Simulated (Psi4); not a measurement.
# AlBH2OF2 (SMILES O[B](F)[AlH][F]) at HF/STO-3G

What is the vertical singlet–triplet gap of AlBH2OF2 at HF/STO-3G? 

The calculation is run with Psi4 1.11.

### Step 1. The structure to begin with

AlBH2OF2 has 7 atoms, charge 0, and is taken as a singlet. As SMILES, `O[B](F)[AlH][F]`. Geometry: relaxed at PBE0-D4/def2-TZVP. This is one conformer, not always the lowest.

Bond lengths: O1–B2 1.351 Å, B2–F3 1.331 Å, B2–Al4 2.153 Å, Al4–F5 1.661 Å, O1–H6 0.961 Å, Al4–H7 1.580 Å. Angles: O1–B2–F3 115.5°, O1–B2–Al4 122.4°, F3–B2–Al4 122.1°, B2–Al4–F5 111.0°, B2–O1–H6 113.4°, B2–Al4–H7 132.2°, F5–Al4–H7 116.8°.

### Step 2. The energy at HF/STO-3G

job.inp

```
memory 2.2 GB

molecule {
  0 1
  O
  B 1 r2
  F 2 r3 1 a3
  Al 2 r4 3 a4 1 d4
  F 4 r5 2 a5 3 d5
  H 1 r6 2 a6 3 d6
  H 4 r7 5 a7 6 d7

  r2 = 1.350512
  r3 = 1.330589
  a3 = 115.49284
  r4 = 2.152635
  a4 = 122.09777
  d4 = -179.99289
  r5 = 1.660507
  a5 = 111.03628
  d5 = -179.84343
  r6 = 0.960501
  a6 = 113.4307
  d6 = -179.99672
  r7 = 1.580058
  a7 = 116.76961
  d7 = 179.90713
  units angstrom
  symmetry c1
  no_reorient
  no_com
}

set {
  basis         STO-3G
  reference     rhf
  puream        true
  e_convergence 1e-09
  d_convergence 1e-08
  scf_type      pk
}

energy_value, wavefunction = energy('hf', return_wfn=True)
print_variables()
```

Command:

```sh
$ psi4 -i job.inp -o job.out -n 1
```

job.out:

```text
[...]
  Running in c1 symmetry.
[...]
  Nuclear repulsion =  190.104527916309877
[...]
  Multiplicity = 1
[...]
  Nalpha       = 23
  Nbeta        = 23
[...]
    Number of basis functions: 31
[...]
   @RHF iter   1:  -534.45731708302458   -2.97497e+00   1.27672e-02 ADIIS/DIIS
[...]
   @RHF iter  11:  -534.59237279365095   -2.04636e-12   5.41311e-09 DIIS
[...]
    Orbital Energies [Eh]
    ---------------------
    Doubly Occupied:
       1A    -57.795488     2A    -25.907429     3A    -25.744349
       4A    -20.266250     5A     -7.399737     6A     -4.728114
       7A     -2.955974     8A     -2.955830     9A     -2.954319
      10A     -1.473600    11A     -1.362902    12A     -1.287361
      13A     -0.670485    14A     -0.570031    15A     -0.520207
      16A     -0.503969    17A     -0.469564    18A     -0.465307
      19A     -0.403356    20A     -0.395899    21A     -0.381736
      22A     -0.360799    23A     -0.261959
[...]
  @RHF Final Energy:  -534.59237279365095
   => Energetics <=
    Nuclear Repulsion Energy =            190.1045279163098769
    One-Electron Energy =               -1129.7244657605299381
    Two-Electron Energy =                 405.0275650505691374
    Total Energy =                       -534.5923727936509522
[...]
 Multipole Moments:
 ------------------------------------------------------------------------------------
     Multipole            Electronic (a.u.)      Nuclear  (a.u.)        Total (a.u.)
 ------------------------------------------------------------------------------------
 L = 1.  Multiply by 2.5417464519 to convert [e a0] to [Debye]
 Dipole X            :         -0.0038249            0.0053096            0.0014847
 Dipole Y            :         -0.7125088            1.0456465            0.3331377
 Dipole Z            :          0.4788142           -0.3623810            0.1164332
 Magnitude           :                                                    0.3529017
[...]
```

It took 1.4 s on 1 thread of Intel Xeon 6975P-C (Granite Rapids), shared host; peak memory 0.18 GiB.

### Step 3. The triplet: energy and gradient at UHF/STO-3G

job.py

```python
import psi4

psi4.set_memory(2200000000)
psi4.set_num_threads(1)
psi4.set_output_file('run.log', False)

geom = psi4.geometry("""
0 3
O      0.462300    -0.166500     1.769000
B      0.511800    -0.675600     0.519100
F      1.170800    -1.824800     0.394500
Al    -0.411500     0.301600    -1.162100
F     -1.152700     1.713100    -0.697800
H     -0.019900     0.662300     1.825000
H     -0.499600    -0.078200    -2.693300
symmetry c1
no_reorient
no_com
""")

psi4.set_options({
    'basis': 'STO-3G',
    'reference': 'uhf',
    'puream': True,
    'e_convergence': 1e-09,
    'd_convergence': 1e-08,
    'scf_type': 'pk',
    'maxiter': 100,
})

E = psi4.gradient("scf", molecule=geom)
print('gradient / Eh bohr^-1')
print(E.np.round(6))
```

Command:

```sh
$ python job.py
```

run.log, shortened:

```text
[...]
  Running in c1 symmetry.
[...]
  Nuclear repulsion =  190.104529715395842
[...]
  Multiplicity = 3
[...]
  Nalpha       = 24
  Nbeta        = 22
[...]
    Number of basis functions: 31
[...]
   @UHF iter   1:  -534.23837700511763   -2.75603e+00   1.31523e-02 ADIIS/DIIS
[...]
   @UHF iter  17:  -534.38825568336517   -5.68434e-13   6.62538e-09 DIIS
[...]
   @S^2 Observed:                2.005244990E+00
[...]
  @UHF Final Energy:  -534.38825568336517
   => Energetics <=
    Nuclear Repulsion Energy =            190.1045297153958415
    One-Electron Energy =               -1129.1785919057110732
    Two-Electron Energy =                 404.6858065069499730
    Total Energy =                       -534.3882556833652870
  UHF NO Occupations:
  HONO-2 :   22  A 1.9989531
  HONO-1 :   23  A 1.0000000
[...]
 Multipole Moments:
 ------------------------------------------------------------------------------------
     Multipole            Electronic (a.u.)      Nuclear  (a.u.)        Total (a.u.)
 ------------------------------------------------------------------------------------
 L = 1.  Multiply by 2.5417464519 to convert [e a0] to [Debye]
 Dipole X            :         -1.4239445            1.0418060           -0.3821385
 Dipole Y            :          2.6855564           -2.2873245            0.3982319
 Dipole Z            :          2.9944010           -3.6997058           -0.7053048
 Magnitude           :                                                    0.8955855
[...]
  -Total Gradient:
     Atom            X                  Y                   Z
    ------   -----------------  -----------------  -----------------
       1        0.002195380031    -0.019445041435    -0.046351866693
       2        0.009536069095     0.007193324843     0.068522878003
       3       -0.003583837407     0.015016357639     0.026132234842
       4        0.001853581602    -0.001452641703     0.004705353954
       5       -0.015761765031     0.027106321192     0.001357835269
       6        0.014206313797    -0.025984583458    -0.006169009281
       7       -0.008445742084    -0.002433737078    -0.048197426095
[...]
```

Standard output:

```text
gradient / Eh bohr^-1
[[ 0.002195 -0.019445 -0.046352]
 [ 0.009536  0.007193  0.068523]
 [-0.003584  0.015016  0.026132]
 [ 0.001854 -0.001453  0.004705]
 [-0.015762  0.027106  0.001358]
 [ 0.014206 -0.025985 -0.006169]
 [-0.008446 -0.002434 -0.048197]]
```

Wall time 1.4 s (1 thread of Intel Xeon 6975P-C (Granite Rapids), shared host); peak memory 0.18 GiB.

### Step 4. Outcome

At HF/STO-3G:

| quantity | value |
| --- | --- |
| singlet: total energy | -534.59237 Eh |
| singlet: dipole moment | 0.90 D |
| singlet: HOMO energy | -7.13 eV |
| singlet: LUMO energy | 7.65 eV |
| singlet: HOMO–LUMO gap | 14.78 eV |
| triplet: total energy | -534.38826 Eh |
| triplet: dipole moment | 2.28 D |
| triplet: HOMO energy (highest over α and β) | -1.78 eV |
| triplet: LUMO energy (lowest over α and β) | 2.23 eV |
| triplet: ⟨S²⟩ | 2.005 |
| triplet: largest force on an atom | 3.577 eV/Å |
| vertical energy of the triplet above the singlet | 5.554 eV |

In words: At this shape the triplet lies 5.55 eV (536 kJ/mol) above the singlet. In a minimal basis such a difference can be off by several eV, whatever the method.
